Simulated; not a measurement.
**CH5InO2 (SMILES [CH3][In]([OH])[OH]): HF/def2-SVP (core potential)**

What is the energy change on altering one bond length of CH5InO2 at HF/def2-SVP (core potential)? 

Program for the calculation: unnamed code.

57 further runs of the same task are left out: 1 that didn't finish, 56 set aside as unsound or not needed. Runs told in other sessions of the task aren't counted.

## Step 1: The system as given

CH5InO2: 9 atoms, total charge 0, spin state singlet. SMILES: `[CH3][In]([OH])[OH]`. Geometry: relaxed at PBE0-D4/def2-TZVP. This is one conformer, not always the lowest.

Bond lengths: C1–In2 2.127 Å, In2–O3 1.981 Å, In2–O4 1.993 Å, C1–H5 1.090 Å, C1–H6 1.090 Å, C1–H7 1.089 Å, O3–H8 0.961 Å, O4–H9 0.959 Å. Some angles: C1–In2–O3 124.7°, C1–In2–O4 129.1°, O3–In2–O4 106.2°, In2–C1–H5 109.8°, In2–C1–H6 109.5°, In2–C1–H7 109.4°, In2–O3–H8 111.0°, In2–O4–H9 114.4°, H5–C1–H6 109.0°, H5–C1–H7 109.7°.

## Step 2: A single-point energy at HF/def2-SVP (core potential)

Input file run.yaml:

```yaml
basis:
  gaussian:
    orbitals: def2-SVP
crystal:
  periodic: [false, false, false]
  atoms:
    - {symbol: C, position_ang: [-0.086600, 0.920200, -1.366200]}
    - {symbol: In, position_ang: [0.122900, -0.336100, 0.337800]}
    - {symbol: O, position_ang: [1.440800, -1.806000, 0.500900]}
    - {symbol: O, position_ang: [-0.898600, -0.312900, 2.048600]}
    - {symbol: H, position_ang: [-1.126400, 0.929200, -1.692800]}
    - {symbol: H, position_ang: [0.212100, 1.936300, -1.107700]}
    - {symbol: H, position_ang: [0.547500, 0.548900, -2.169800]}
    - {symbol: H, position_ang: [1.365500, -2.243400, 1.353100]}
    - {symbol: H, position_ang: [-1.577100, 0.363700, 2.096100]}
hamiltonian:
  xc: hf
accuracy: high
output: {orbitals: {seedname: orbitals}}
```

On the command line:

```bash
$ dft run run.yaml --threads 1 --pin off --max-ram 3480MiB --events-out events.jsonl --progress --plain --runs-dir runs
```

Standard output:

```text
Warning: RAYON_NUM_THREADS=1 ignored (pool sized by the plan → 1); use --threads N
Functional definition: HF
  name "HF"
  exchange = exact_x
  correlation = 0
2222 factors; integrals over basis functions are off by at most 2.0e-8 eV
mean field evaluation 1: about -10322.9446 eV, gradient 5.3e1 eV
mean field evaluation 2: about -10323.0453 eV, gradient 5.3e1 eV
mean field evaluation 4: about -10328.6619 eV, gradient 3.0e0 eV
mean field evaluation 8: about -10328.7142 eV, gradient 2.1e-1 eV
mean field evaluation 16: about -10328.7144 eV, gradient 1.2e-8 eV
mean field -10328.71442279 eV, -379.5732539836 hartree, gradient 1.2e-8 eV, S^2 0.000000; 0 other end points of the search recorded, 0 dependent functions left out
reference -10328.71442279 eV, -379.5732539836 hartree; 24, 24 occupied and 69, 69 virtual orbitals, 2222 factors
Total energy: -10328.71442279 eV, -379.5732539836 hartree
```

Wall time 2.8 s (1 thread of Arm Neoverse V2, shared host); peak memory 0.28 GiB.

## Step 3: The distorted shape, same level

Input file job.yaml:

```yaml
crystal:
  periodic: [false, false, false]
  atoms:
    - {symbol: C, position_ang: [-0.325551, 0.107351, -1.572992]}
    - {symbol: In, position_ang: [-0.116051, -1.148949, 0.131008]}
    - {symbol: O, position_ang: [1.201849, -2.618849, 0.294108]}
    - {symbol: O, position_ang: [-1.137551, -1.125749, 1.841808]}
    - {symbol: H, position_ang: [-1.365351, 0.116351, -1.899592]}
    - {symbol: H, position_ang: [0.212100, 1.936300, -1.107700]}
    - {symbol: H, position_ang: [0.308549, -0.263949, -2.376592]}
    - {symbol: H, position_ang: [1.126549, -3.056249, 1.146308]}
    - {symbol: H, position_ang: [-1.816051, -0.449149, 1.889308]}
basis:
  gaussian: {orbitals: def2-SVP}
total_charge: 0
hamiltonian: {xc: hf}
accuracy: high
output: {orbitals: {seedname: orbitals}}
```

On the command line:

```bash
$ dft run job.yaml --threads 1 --pin off --max-ram 3480MiB --events-out events.jsonl --progress --plain --runs-dir runs
```

Standard output:

```text
Warning: RAYON_NUM_THREADS=1 ignored (pool sized by the plan → 1); use --threads N
[... 4 set-up lines as earlier in the session ...]
2220 factors; integrals over basis functions are off by at most 7.7e-9 eV
mean field evaluation 1: about -10318.5990 eV, gradient 5.3e1 eV
mean field evaluation 2: about -10318.7008 eV, gradient 5.3e1 eV
mean field evaluation 4: about -10324.7501 eV, gradient 3.4e0 eV
mean field evaluation 8: about -10324.8380 eV, gradient 4.9e-1 eV
mean field evaluation 16: about -10324.8397 eV, gradient 5.7e-8 eV
mean field -10324.83970697 eV, -379.4308608034 hartree, gradient 5.7e-8 eV, S^2 0.000000; 0 other end points of the search recorded, 0 dependent functions left out
reference -10324.83970697 eV, -379.4308608034 hartree; 24, 24 occupied and 69, 69 virtual orbitals, 2220 factors
Total energy: -10324.83970697 eV, -379.4308608034 hartree
```

It took 2.8 s on 1 thread of Arm Neoverse V2, shared host; peak memory 0.28 GiB.

## Step 4: What came out

Level: HF/def2-SVP (core potential).

| quantity | value |
| --- | --- |
| first shape: total energy | -379.57325 Eh |
| first shape: HOMO energy | -11.33 eV |
| first shape: LUMO energy | 2.03 eV |
| first shape: HOMO–LUMO gap | 13.37 eV |
| distorted shape: total energy | -379.43086 Eh |
| distorted shape: HOMO energy | -10.60 eV |
| distorted shape: LUMO energy | 0.84 eV |
| distorted shape: HOMO–LUMO gap | 11.44 eV |
| energy change with the C1–H6 bond stretched from 1.090 to 1.962 Å | 3.875 eV |

In words: With the C1–H6 bond stretched from 1.090 to 1.962 Å the energy rises by 3.87 eV (89 kcal/mol). The first shape isn't relaxed at this level, so the change isn't measured from a minimum. A restricted reference can't describe the breaking bond well at this length.
